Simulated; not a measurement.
# Al3GaO6: one candidate of a structure search, part 3 of 4

The task: take a trial cell of Al3GaO6 to zero force and stress, then test the end with a random kick.

DFT PBE, scalar-relativistic, plane waves, PAW.

## Step 5: Relaxation on the finer mesh

The end of the coarse run is made exact in the group found at a tolerance of 0.06 Å and reduced to its primitive cell. The moments had died out, so spin is switched off.

The input, input.yaml:

```yaml
crystal:
  lattice:
    - [5.2649561825, 0.0, 0.0]
    - [0.0, 2.8834914578, 0.0]
    - [-0.4356915657, 0.0, 8.6932594202]
  atoms:
    - { symbol: Al, position: [0.6948383822, 0.0, 0.7116210706] }
    - { symbol: Al, position: [0.6320947912, 0.5, 0.3814953962] }
    - { symbol: Al, position: [0.2112703784, 0.5, 0.8672021874] }
    - { symbol: Ga, position: [0.1281388733, 0.0, 0.2076669843] }
    - { symbol: O, position: [0.6757947377, 0.5, 0.5888065062] }
    - { symbol: O, position: [0.4357095648, 0.0, 0.828003157] }
    - { symbol: O, position: [0.4528254305, 0.0, 0.3337932913] }
    - { symbol: O, position: [0.93559267, 0.5, 0.3050462185] }
    - { symbol: O, position: [0.2046623766, 0.5, 0.0733648821] }
    - { symbol: O, position: [0.9857727854, 0.0, 0.8147002563] }
basis:
  ecutwfc: 420
kpoints:
  mp_grid: { grid: [4, 8, 4] }
hamiltonian:
  xc: pbe
scf:
  occupations: { method: gaussian, width: 0.02 }
output:
  forces: true
  stress: true
  eigenvalues: true
  write_density: true
  write_potential: true
  elf: true
  volumetric_format: npy
relax:
  adjacent_minimum: "off"
  f_tol: 0.01
  max_steps: 80
  cell: { stress_tol: 0.05 }
```

Command:

```console
dft run input.yaml --threads 1 --pin off --max-ram 2560MiB --backend cpu --events-out ev --progress --plain --runs-dir out
```

What it wrote:

```text
Warning: RAYON_NUM_THREADS=1 ignored (pool sized by the plan → 1); use --threads N
[... 10 set-up lines as earlier in the session ...]
Crystal: 10 atoms, lattice volume = 131.976 Å³
Basis set: ecut = 420 eV, 2565 PW (Γ), exchange–correlation on 72×40×120 points (8 copies of the dense FFT grid, shifted against one another)
Bands: 39, of which v1, the nominal top of the filled ones, is band 29 counted from 1 (28 counted from 0)
Symmetry: 2 space group operations
Space group: Pm (ITA 6), of the structure as read, at distance tolerance 5.1e-5 Å
k-points: 50 of 128 (time reversal used)
[... 7 set-up lines as earlier in the session ...]
Initial density: superposition of atomic densities (neutral atoms: chi_scale 0, normalization atom), corrected by the library's trained network
[... 2 set-up lines as earlier in the session ...]
SCF iter   1: F=—  HF=-8811.779448 eV  |F-HF|=—  |Δ(HF+E_count)|=         —  Δρ=2.19e-3  dr2=1.45e-2  ethr=1.77e-3  ⟨swp⟩=6.6  Hψ=9328  notcnv=0  defer=16
preconditioner: auto → Resta (q_TF=auto, 2.379 Å⁻¹)  ε∞=3.3  [insulator: Δε(μ)=3.190 eV  Ē_g=16.104 eV  σ=0.020 eV  W_gap=1.00  n_scr=22 (ndim 8)  ℏωp=24.6 eV  f_vac=0.171  D(μ)=0.00/eV (n_scr^D=0)  ε∞_Penn≈3.3]
SCF iter   2: F=—  HF=-8811.778311 eV  |F-HF|=—  |Δ(HF+E_count)|=   1.14e-3  Δρ=1.29e-3  dr2=3.31e-3  ethr=2.50e-5  ⟨swp⟩=2.3  Hψ=3501  notcnv=0  defer=203
SCF iter   3: F=—  HF=-8811.778421 eV  |F-HF|=—  |Δ(HF+E_count)|=   1.10e-4  Δρ=5.80e-4  dr2=8.54e-4  ethr=5.70e-6  ⟨swp⟩=2.0  Hψ=2934  notcnv=0  defer=203
SCF iter   4: F=—  HF=-8811.778408 eV  |F-HF|=—  |Δ(HF+E_count)|=   1.30e-5  Δρ=1.89e-4  dr2=5.39e-5  ethr=1.47e-6  ⟨swp⟩=2.0  Hψ=2837  notcnv=0  defer=203
SCF iter   5: F=—  HF=-8811.778300 eV  |F-HF|=—  |Δ(HF+E_count)|=   1.08e-4  Δρ=1.17e-4  dr2=1.62e-5  ethr=9.30e-8  ⟨swp⟩=2.0  Hψ=2930  notcnv=0  defer=203
SCF iter   6: F=—  HF=-8811.778300 eV  |F-HF|=—  |Δ(HF+E_count)|=   7.57e-8  Δρ=3.32e-5  dr2=1.58e-6  ethr=2.79e-8  ⟨swp⟩=2.0  Hψ=2986  notcnv=0  defer=203
SCF iter   7: F=—  HF=-8811.778301 eV  |F-HF|=—  |Δ(HF+E_count)|=   7.77e-7  Δρ=1.25e-5  dr2=2.41e-7  ethr=2.73e-9  ⟨swp⟩=2.2  Hψ=2728  notcnv=0  defer=203
SCF iter   8: F=-8811.778301 eV  HF=-8811.778301 eV  |F-HF|=4.83e-8  |Δ(HF+E_count)|=   2.32e-7  Δρ=6.86e-6  dr2=4.95e-8  ethr=1.72e-10  ⟨swp⟩=15.9  Hψ=14673  notcnv=0
SCF 1 converged in 8 iterations: F = -8811.778301 eV  dr2 = 4.95e-8
relax step   1: F+E_penalty+E_count = -8811.77830106 eV  Δ(F+E_penalty+E_count) = +0.000e0 eV  max|allowed force component| = 2.495e-2 eV/Å  Δτ_max = 0.0000 Å  P = +0.087 GPa  Ω = 131.976 Å³  (8 SCF iters, dr2 threshold 1.00e-7 eV, accepted)
Crystal: 10 atoms, lattice volume = 132.012 Å³
Initial density: handed on by an earlier stage of this run
Initial wavefunctions: those handed on with the density
iter 1 solved again at ethr=3.92e-8 eV; its pass at ethr=3.10e-3 eV (dr2=2.27e-5 eV) is discarded
SCF iter   1: F=—  HF=-8811.778391 eV  |F-HF|=—  |Δ(HF+E_count)|=         —  Δρ=1.56e-4  dr2=2.32e-5  ethr=3.92e-8  ⟨swp⟩=2.6  Hψ=7653  notcnv=0
preconditioner: auto → Resta (q_TF=auto, 2.379 Å⁻¹)  ε∞=3.3  [insulator: Δε(μ)=3.154 eV  Ē_g=16.086 eV  σ=0.020 eV  W_gap=1.00  n_scr=22 (ndim 8)  ℏωp=24.6 eV  f_vac=0.170  D(μ)=0.00/eV (n_scr^D=0)  ε∞_Penn≈3.3]
SCF iter   2: F=—  HF=-8811.778268 eV  |F-HF|=—  |Δ(HF+E_count)|=   1.23e-4  Δρ=7.73e-5  dr2=5.53e-6  ethr=3.92e-8  ⟨swp⟩=2.0  Hψ=2819  notcnv=0
SCF iter   3: F=—  HF=-8811.778268 eV  |F-HF|=—  |Δ(HF+E_count)|=   7.04e-7  Δρ=3.07e-5  dr2=1.07e-6  ethr=9.53e-9  ⟨swp⟩=2.2  Hψ=2684  notcnv=0
SCF iter   4: F=—  HF=-8811.778268 eV  |F-HF|=—  |Δ(HF+E_count)|=   1.39e-7  Δρ=7.45e-6  dr2=7.44e-8  ethr=1.84e-9  ⟨swp⟩=2.0  Hψ=2953  notcnv=0
SCF iter   5: F=-8811.778268 eV  HF=-8811.778268 eV  |F-HF|=3.84e-10  |Δ(HF+E_count)|=   1.46e-8  Δρ=3.90e-6  dr2=1.78e-8  ethr=8.78e-11  ⟨swp⟩=10.1  Hψ=12200  notcnv=0
SCF 2 converged in 5 iterations: F = -8811.778268 eV  dr2 = 1.78e-8
relax step   2: F+E_penalty+E_count = -8811.77826759 eV  Δ(F+E_penalty+E_count) = +3.347e-5 eV  max|allowed force component| = 1.205e-2 eV/Å  Δτ_max = 0.0024 Å  P = +0.044 GPa  Ω = 132.012 Å³  energy of the carried Pulay correction = -1.277e-4 eV  (5 SCF iters, dr2 threshold 5.09e-8 eV, accepted)
Crystal: 10 atoms, lattice volume = 132.067 Å³
iter 1 solved again at ethr=1.50e-7 eV; its pass at ethr=3.10e-3 eV (dr2=8.68e-5 eV) is discarded
SCF iter   1: F=—  HF=-8811.778249 eV  |F-HF|=—  |Δ(HF+E_count)|=         —  Δρ=3.33e-4  dr2=8.94e-5  ethr=1.50e-7  ⟨swp⟩=2.2  Hψ=7360  notcnv=0
preconditioner: auto → Resta (q_TF=auto, 2.379 Å⁻¹)  ε∞=3.3  [insulator: Δε(μ)=3.150 eV  Ē_g=16.083 eV  σ=0.020 eV  W_gap=1.00  n_scr=22 (ndim 8)  ℏωp=24.6 eV  f_vac=0.170  D(μ)=0.00/eV (n_scr^D=0)  ε∞_Penn≈3.3]
SCF iter   2: F=—  HF=-8811.778127 eV  |F-HF|=—  |Δ(HF+E_count)|=   1.22e-4  Δρ=1.75e-4  dr2=2.52e-5  ethr=1.50e-7  ⟨swp⟩=2.0  Hψ=3088  notcnv=0
SCF iter   3: F=—  HF=-8811.778124 eV  |F-HF|=—  |Δ(HF+E_count)|=   2.72e-6  Δρ=6.59e-5  dr2=4.37e-6  ethr=4.35e-8  ⟨swp⟩=2.9  Hψ=3286  notcnv=0
SCF iter   4: F=—  HF=-8811.778123 eV  |F-HF|=—  |Δ(HF+E_count)|=   8.38e-7  Δρ=1.46e-5  dr2=2.20e-7  ethr=7.54e-9  ⟨swp⟩=2.0  Hψ=3044  notcnv=0
SCF iter   5: F=—  HF=-8811.778123 eV  |F-HF|=—  |Δ(HF+E_count)|=   8.62e-8  Δρ=8.15e-6  dr2=6.71e-8  ethr=3.79e-10  ⟨swp⟩=2.0  Hψ=3014  notcnv=0
SCF iter   6: F=-8811.778123 eV  HF=-8811.778123 eV  |F-HF|=4.80e-9  |Δ(HF+E_count)|=  9.88e-10  Δρ=1.90e-6  dr2=4.48e-9  ethr=1.65e-11  ⟨swp⟩=7.3  Hψ=12394  notcnv=0
SCF 3 converged in 6 iterations: F = -8811.778123 eV  dr2 = 4.48e-9
relax step   3: F+E_penalty+E_count = -8811.77812335 eV  Δ(F+E_penalty+E_count) = +1.442e-4 eV  max|allowed force component| = 6.340e-3 eV/Å  Δτ_max = 0.0040 Å  P = -0.012 GPa  Ω = 132.067 Å³  energy of the carried Pulay correction = -3.236e-4 eV  (6 SCF iters, dr2 threshold 9.54e-9 eV, accepted)
Initial wavefunctions: pseudopotential atomic-orbital guess (no wavefunctions were taken with the density)
iter 1 solved again at ethr=1.81e-7 eV; its pass at ethr=3.10e-3 eV (dr2=1.05e-4 eV) is discarded
SCF iter   1: F=—  HF=-8811.778412 eV  |F-HF|=—  |Δ(HF+E_count)|=         —  Δρ=4.54e-5  dr2=1.45e-7  ethr=1.81e-7  ⟨swp⟩=3.5  Hψ=14997  notcnv=0
preconditioner: auto → Resta (q_TF=auto, 2.379 Å⁻¹)  ε∞=3.3  [insulator: Δε(μ)=3.150 eV  Ē_g=16.084 eV  σ=0.020 eV  W_gap=1.00  n_scr=22 (ndim 8)  ℏωp=24.6 eV  f_vac=0.170  D(μ)=0.00/eV (n_scr^D=0)  ε∞_Penn≈3.3]
SCF iter   2: F=—  HF=-8811.778405 eV  |F-HF|=—  |Δ(HF+E_count)|=   7.33e-6  Δρ=2.32e-5  dr2=5.04e-8  ethr=2.50e-10  ⟨swp⟩=3.0  Hψ=4046  notcnv=0
SCF iter   3: F=—  HF=-8811.778427 eV  |F-HF|=—  |Δ(HF+E_count)|=   2.23e-5  Δρ=1.35e-5  dr2=1.15e-8  ethr=8.69e-11  ⟨swp⟩=2.0  Hψ=2634  notcnv=0
SCF iter   4: F=—  HF=-8811.778439 eV  |F-HF|=—  |Δ(HF+E_count)|=   1.18e-5  Δρ=1.98e-6  dr2=1.87e-9  ethr=1.98e-11  ⟨swp⟩=2.0  Hψ=2841  notcnv=0
SCF iter   5: F=—  HF=-8811.778439 eV  |F-HF|=—  |Δ(HF+E_count)|=   1.48e-7  Δρ=2.90e-7  dr2=1.03e-10  ethr=3.22e-12  ⟨swp⟩=2.1  Hψ=3040  notcnv=0
SCF iter   6: F=-8811.778439 eV  HF=-8811.778439 eV  |F-HF|=3.64e-10  |Δ(HF+E_count)|=  8.73e-11  Δρ=1.51e-7  dr2=2.65e-11  ethr=1.00e-12  ⟨swp⟩=6.8  Hψ=9200  notcnv=0
SCF 4 converged in 6 iterations: F = -8811.778439 eV  dr2 = 2.65e-11
relax step   4: F+E_penalty+E_count = -8811.77843925 eV  Δ(F+E_penalty+E_count) = -3.159e-4 eV  max|allowed force component| = 6.328e-3 eV/Å  Δτ_max = 0.0000 Å  P = -0.007 GPa  Ω = 132.067 Å³  stress off target by 3.96e-2 GPa  SCF on the basis re-selected at this cell (its energy is not comparable with the rows above)  (6 SCF iters)
basis re-selected at this cell: Δ(F+E_penalty+E_count) = -3.159e-4 eV, ΔP = +0.004 GPa vs the last step (what re-selecting the basis moved, of the pressure what is left beyond the Pulay correction that the steps carried, after the strain that the cell walked since its last selection, with what the two solves' SCF thresholds leave and, on support functions, any second-order correction that the steps lacked; it is no measure of the basis error at this ecutwfc). This SCF's stress stands 3.96e-2 GPa from its target on what of the cell is left free (relax.cell.stress_tol is 5.00e-2 GPa) and its largest allowed force component is 6.33e-3 eV/Å (relax.f_tol is 1.00e-2 eV/Å): within both
SCF converged after 6 iterations
Free energy (F): -8811.778439 eV
Harris-Foulkes:  -8811.778439 eV  (|F-HF|=3.64e-10)
Internal energy: -8811.778439 eV  (E = F + TS)
E sigma→0 (E₀):  -8811.778439 eV
Fermi energy:    5.326641 eV
--- Per-component energies (eV) ---
  E_band       = -230.478201
  E_kinetic    = 1254.990172
  E_local      = -5870.358521  (includes V_loc(G=0)·N_el)
  E_nonlocal   = 750.579971
  E_hartree    = 2502.282890
  E_xc         = -633.124828
  E_vxc        = -712.870492  (∫ρ·V_xc dr)
  E_paw        = -4352.975993  (= ΣΔE_a)
  E_vpaw       = -657.400125  (= ΣTr[D̂ρ^β])
  E_aug_tail   = 0.015057  (compensation charges beyond the density's cutoff)
  E_ewald      = -2463.187188
  E_smearing   = -0.000000  (= −TS)
  E_closure    = -0.000000  (closes the sum)
  Σ components = -8811.778439   (vs F -8811.778439, Δ=0.00e0)
--- Forces (eV/Å), atoms counted from 1 ---
  atom   1  Al     0.00318516     0.00000000    -0.00056660
  atom   2  Al    -0.00373889     0.00000000     0.00021831
  atom   3  Al     0.00248966     0.00000000    -0.00091753
  atom   4  Ga    -0.00147564     0.00000000    -0.00176413
  atom   5  O     -0.00140727     0.00000000     0.00059413
  atom   6  O     -0.00632755    -0.00000000    -0.00269737
  atom   7  O      0.00403212    -0.00000000     0.00058395
  atom   8  O      0.00459359     0.00000000    -0.00251920
  atom   9  O     -0.00196829    -0.00000000     0.00288412
  atom  10  O      0.00061775     0.00000000     0.00422568
  max |Σ_I F_I| component: 4.14e-5 eV/Å
--- Stress (GPa, compression-positive) ---
        0.009550      -0.000000      -0.000677
       -0.000000      -0.039585       0.000000
       -0.000653       0.000000       0.008382
  P = ⅓ Tr σ = -0.0072 GPa (-0.072 kbar)
--- Band table (eV; the first three rows and the last of 50) ---
  k-point 0: bands = ["-15.0849", "-14.5136", "-14.1705", "-13.7680", "-13.1052", "-12.8484", "-9.2093", "-9.1991", "-9.0847", "-9.0782", "-8.9972", "-3.4393", "-2.2333", "-1.0704", "-0.2160", "0.0235", "0.5199", "0.6738", "0.8803", "0.9384", "1.6253", "1.8537", "2.1772", "2.2148", "2.3178", "2.5952", "3.0174", "3.2519", "3.6796", "6.9015", "9.1045", "10.2385", "11.0511", "11.2815", "12.0657", "12.3511", "13.2083", "14.0564", "15.0172"]
  k-point 1: bands = ["-15.0678", "-14.5861", "-14.0885", "-13.7836", "-13.1172", "-12.8483", "-9.2092", "-9.1990", "-9.0848", "-9.0782", "-8.9977", "-3.3307", "-2.4778", "-0.9038", "-0.1487", "-0.0135", "0.5182", "0.5241", "0.9303", "1.0191", "1.7321", "1.8601", "2.0090", "2.2150", "2.3573", "2.5952", "2.9840", "3.2499", "3.6398", "7.1292", "8.7202", "10.4784", "11.0582", "11.2942", "11.9895", "12.4408", "13.2226", "14.0332", "14.7776"]
  k-point 2: bands = ["-15.0477", "-14.6466", "-14.0127", "-13.8073", "-13.1296", "-12.8482", "-9.2090", "-9.1991", "-9.0849", "-9.0782", "-8.9982", "-3.1404", "-2.7733", "-0.7617", "-0.0912", "-0.0180", "0.3483", "0.5283", "0.9219", "1.2590", "1.7250", "1.8121", "1.8662", "2.2152", "2.4440", "2.5951", "2.9321", "3.2475", "3.5992", "7.4701", "8.2787", "10.7245", "10.9679", "11.3207", "11.9778", "12.4851", "13.2386", "13.9855", "14.6502"]
  k-point 49: bands = ["-14.2070", "-13.9499", "-13.3871", "-13.2516", "-13.2455", "-12.6995", "-9.1737", "-9.1734", "-9.1174", "-8.9015", "-8.4067", "-2.8047", "-2.5901", "-2.0733", "-1.5518", "-1.1533", "-0.8885", "-0.3656", "-0.0087", "0.2567", "0.6152", "1.1786", "1.6252", "1.8061", "2.0356", "2.4007", "2.4518", "2.9340", "3.1652", "9.1056", "11.0552", "11.4186", "11.8077", "11.8382", "12.3660", "13.1758", "13.6923", "14.2633", "14.8608"]
--- Relaxed structure (3 steps of the walk, 3 accepted, 1 SCFs on fresh bases) ---
  F+E_penalty+E_count = -8811.77843925 eV   max|allowed force component| = 6.328e-3 eV/Å   (the final SCF, on the basis selected at the relaxed cell)
  cell:  # Å, volume = 132.0674 Å³
    - [5.26458326499348, 5.866307738884702e-19, 0.0026419501346881978]
    - [3.2128374230586684e-19, 2.8844700168268633, 2.7001418260483263e-19]
    - [-0.43129843608854207, 7.655034710877812e-19, 8.696706941347143]
  atoms:
    - { symbol: Al, position: [0.6945911036168999, -8.788279782345762e-20, 0.7114897902643366] }
    - { symbol: Al, position: [0.6322882901834117, 0.49999999999999994, 0.3815373790834279] }
    - { symbol: Al, position: [0.2108492620343707, 0.49999999999999994, 0.867112504721332] }
    - { symbol: Ga, position: [0.12827161385229616, 5.529264858791416e-21, 0.20767524397953468] }
    - { symbol: O, position: [0.6761042064978082, 0.49999999999999994, 0.5887724081962641] }
    - { symbol: O, position: [0.4350993948574419, -2.2059291693680134e-19, 0.8276736327597887] }
    - { symbol: O, position: [0.453258658316427, -8.723129343098325e-20, 0.3336629841891024] }
    - { symbol: O, position: [0.9363431092773091, 0.49999999999999994, 0.3056307926233983] }
    - { symbol: O, position: [0.2048000824187325, 0.49999999999999994, 0.07329309225809921] }
    - { symbol: O, position: [0.9850942690453026, 1.0166310999698633e-19, 0.8148521218247162] }
```

Run time: 29 s. Hardware: 1 thread of AMD EPYC 9R45 (Zen 5), shared host; peak memory 0.53 GiB.

Step by step:

| step | energy from step 1 (eV/cell) | largest force component (eV/Å) | pressure (GPa) | volume (Å³) |
| --- | --- | --- | --- | --- |
| 1 | 0.0000 | 0.0249 | 0.09 | 131.98 |
| 2 | 0.0000 | 0.0120 | 0.04 | 132.01 |
| 3 | 0.0002 | 0.0063 | -0.01 | 132.07 |
| 4 | -0.0001 | 0.0063 | -0.01 | 132.07 |

Step 1 is the start. Step 4 repeats the geometry before it on a plane-wave basis chosen anew for that cell, so its energy need not be comparable with the rows above.

|  | before | after | change |
| --- | --- | --- | --- |
| a (Å) | 5.265 | 5.265 | 0.0 % |
| b (Å) | 2.883 | 2.884 | 0.0 % |
| c (Å) | 8.704 | 8.707 | 0.0 % |
| β (°) | 92.87 | 92.81 | -0.1 % |
| volume (Å³/atom) | 13.20 | 13.21 | +0.1 % |
| shortest distance (Å) | 1.736 | 1.736 | 0.0 % |
| space group (0.01 Å) | Pm | Pm | same |

The run keeps the 2 symmetry operations of the start, so it could not have lowered the symmetry.

Density in a lattice plane of the grid's cell (edges 5.26 and 8.71 Å, at 0.000 of the third edge), which holds Al and Ga and O.

Values in e/Å³, 12 rows by 8 columns:
```
 0.53  0.23  0.16  0.63  0.65  0.11  0.05  0.21
 6.92  1.07  0.43  5.32  5.14  0.43  0.21  2.06
 2.22  0.40  0.19  1.02  1.07  0.18  0.12  1.08
 0.11  0.04  0.03  0.07  0.12  0.08  0.08  0.14
 0.01  0.01  0.01  0.01  0.05  0.13  0.12  0.04
 0.01  0.01  0.01  0.04  0.06  0.07  0.05  0.02
 0.03  0.03  0.08  0.61  1.02  0.25  0.06  0.04
 0.13  0.17  0.32  4.09  6.00  0.56  0.08  0.08
 0.63 11.08  1.05  0.77  0.79  0.15  0.05  0.11
 0.75 14.08  0.88  0.10  0.04  0.01  0.02  0.07
 0.10  0.23  0.14  0.04  0.01  0.00  0.00  0.02
 0.04  0.07  0.06  0.05  0.03  0.01  0.01  0.02
```
Columns run along the first of these edges and rows up along the second, over one cell in 8 and 12 even steps from the bottom left corner. Atoms in the plane (fractional): Al at (0.69, 0.71), Ga at (0.13, 0.21), O at (0.44, 0.83), O at (0.45, 0.33), O at (0.99, 0.81).

ELF in the same plane.

Ten even steps from '0' (0.00) to '9' (0.85):
```
32001366520034
98415899840279
79617858951598
49617868951797
99405999700299
86202666100058
32000111000012
00000000000000
00000000000000
00000110000000
00003676310000
00016999851000
01027956961000
11115978961001
20012799730001
10101244310001
21011000000001
11111000000001
00000000000000
00000001100000
```
Columns run along the first of these edges and rows up along the second, over one cell in 14 and 20 even steps from the bottom left corner. Atoms in the plane (fractional): Al at (0.69, 0.71), Ga at (0.13, 0.21), O at (0.44, 0.83), O at (0.45, 0.33), O at (0.99, 0.81).

Both are smooth fields of the valence electrons: close to the nuclei they are not physical.

Maxima of ELF outside the ion cores: 0.86 on the O–Al line, 0.7 Å from O; 0.86 beside O, off the lines to its neighbours, 0.6 Å from O; 0.86 in the shell around O, 0.6 Å from O.

## Step 6: A further run, with the input changed

The input, input.yaml:

```yaml
crystal:
  lattice:
    - [5.264583265, 0.0, 0.0026419501]
    - [0.0, 2.8844700168, 0.0]
    - [-0.4312984361, 0.0, 8.6967069413]
  atoms:
    - { symbol: Al, position: [0.6945911036, 0.0, 0.7114897903] }
    - { symbol: Al, position: [0.6322882902, 0.5, 0.3815373791] }
    - { symbol: Al, position: [0.210849262, 0.5, 0.8671125047] }
    - { symbol: Ga, position: [0.1282716139, 0.0, 0.207675244] }
    - { symbol: O, position: [0.6761042065, 0.5, 0.5887724082] }
    - { symbol: O, position: [0.4350993949, 0.0, 0.8276736328] }
    - { symbol: O, position: [0.4532586583, 0.0, 0.3336629842] }
    - { symbol: O, position: [0.9363431093, 0.5, 0.3056307926] }
    - { symbol: O, position: [0.2048000824, 0.5, 0.0732930923] }
    - { symbol: O, position: [0.985094269, 0.0, 0.8148521218] }
basis:
  ecutwfc: 420
kpoints:
  mp_grid: { grid: [4, 7, 5] }
hamiltonian:
  xc: pbe
scf:
  occupations: { method: gaussian, width: 0.02 }
  max_iter: 80
output:
  forces: true
  eigenvalues: true
  stress: true
```

Command:

```console
dft run input.yaml --threads 1 --pin off --max-ram 2560MiB --backend cpu --events-out ev --progress --plain --runs-dir out
```

What it wrote, cut to the lines that bear on the results:

```text
Warning: RAYON_NUM_THREADS=1 ignored (pool sized by the plan → 1); use --threads N
[...]
[... 5 set-up lines as earlier in the session ...]
[...]
Crystal: 10 atoms, lattice volume = 132.067 Å³
[...]
  atom   5  O     -0.00146838     0.00000000     0.00061658
  atom   6  O     -0.00643685     0.00000000    -0.00275624
  atom   7  O      0.00406919     0.00000000     0.00058790
  atom   8  O      0.00452168     0.00000000    -0.00251583
[...]
--- Stress (GPa, compression-positive) ---
        0.008895       0.000000      -0.000341
        0.000000      -0.035072       0.000000
       -0.000317       0.000000       0.007669
  P = ⅓ Tr σ = -0.0062 GPa (-0.062 kbar)
--- Band table (eV; the first three rows and the last of 44) ---
[...]
```

Run time: 6.1 s. Hardware: 1 thread of AMD EPYC 9R45 (Zen 5), shared host; peak memory 0.47 GiB.

## Step 7: A look at that input

The program finished normally. Convergence says nothing about whether the input makes sense.

Look at the input: kpoints.mp_grid.grid is [4, 7, 5]. What could go wrong: uneven k-mesh. Here it did no harm, as the sound run's energy shows (within 1 meV an atom).

The way back: set kpoints.mp_grid.grid to [4, 8, 4].

| run | ending | energy change | pressure (GPa) | gap (eV) | force (eV/Å) | cycles | time |
| --- | --- | --- | --- | --- | --- | --- | --- |
| step 5 | converged | 0 | 0.0 | 3.15 | 0.01 | - | 29 s |
| altered | converged | 0.0 meV/atom | 0.0 | 3.15 | 0.01 | 8 | 6.1 s |

Changing the k-point mesh hardly moves the energy: 0.0 meV/atom.

## Step 8: Reference for the kick test

The input, input.yaml:

```yaml
crystal:
  lattice:
    - [0.0, -2.8844700168, 0.0]
    - [-5.264583265, 0.0, -0.0026419501]
    - [0.4312984361, 0.0, -8.6967069413]
  atoms:
    - { symbol: Al, position: [0.0, 0.3054088964, 0.2885102097] }
    - { symbol: Al, position: [0.5, 0.3677117098, 0.6184626209] }
    - { symbol: Al, position: [0.5, 0.789150738, 0.1328874953] }
    - { symbol: Ga, position: [1.0, 0.8717283861, 0.792324756] }
    - { symbol: O, position: [0.5, 0.3238957935, 0.4112275918] }
    - { symbol: O, position: [0.0, 0.5649006051, 0.1723263672] }
    - { symbol: O, position: [1.0, 0.5467413417, 0.6663370158] }
    - { symbol: O, position: [0.5, 0.0636568907, 0.6943692074] }
    - { symbol: O, position: [0.5, 0.7951999176, 0.9267069077] }
    - { symbol: O, position: [1.0, 0.014905731, 0.1851478782] }
basis:
  ecutwfc: 420
kpoints:
  mp_grid: { grid: [4, 4, 2] }
hamiltonian:
  xc: pbe
scf:
  occupations: { method: gaussian, width: 0.1 }
  lower_state_search: "off"
output:
  forces: true
  stress: true
  eigenvalues: true
```

Command:

```console
dft run input.yaml --threads 1 --pin off --max-ram 2560MiB --backend cpu --events-out ev --progress --plain --runs-dir out
```

What it wrote, cut to the lines that bear on the results:

```text
Warning: RAYON_NUM_THREADS=1 ignored (pool sized by the plan → 1); use --threads N
[...]
[... 5 set-up lines as earlier in the session ...]
[...]
Crystal: 10 atoms, lattice volume = 132.067 Å³
[...]
  atom   5  O     -0.00203148     0.00000000     0.00699022
  atom   6  O     -0.01058996     0.00000000    -0.00265239
  atom   7  O      0.00943996     0.00000000     0.00302925
  atom   8  O      0.00008735     0.00000000    -0.00123276
[...]
--- Stress (GPa, compression-positive) ---
       -0.051659       0.000000       0.000188
        0.000000       0.071312       0.000000
        0.000212       0.000000      -0.046581
  P = ⅓ Tr σ = -0.0090 GPa (-0.090 kbar)
--- Band table (eV; the first three rows and the last of 18) ---
[...]
```

Wall time 2.3 s (1 thread of AMD EPYC 9R45 (Zen 5), shared host); peak memory 0.4 GiB.

The cell holds 10 atoms.

[end of part 3 of 4]
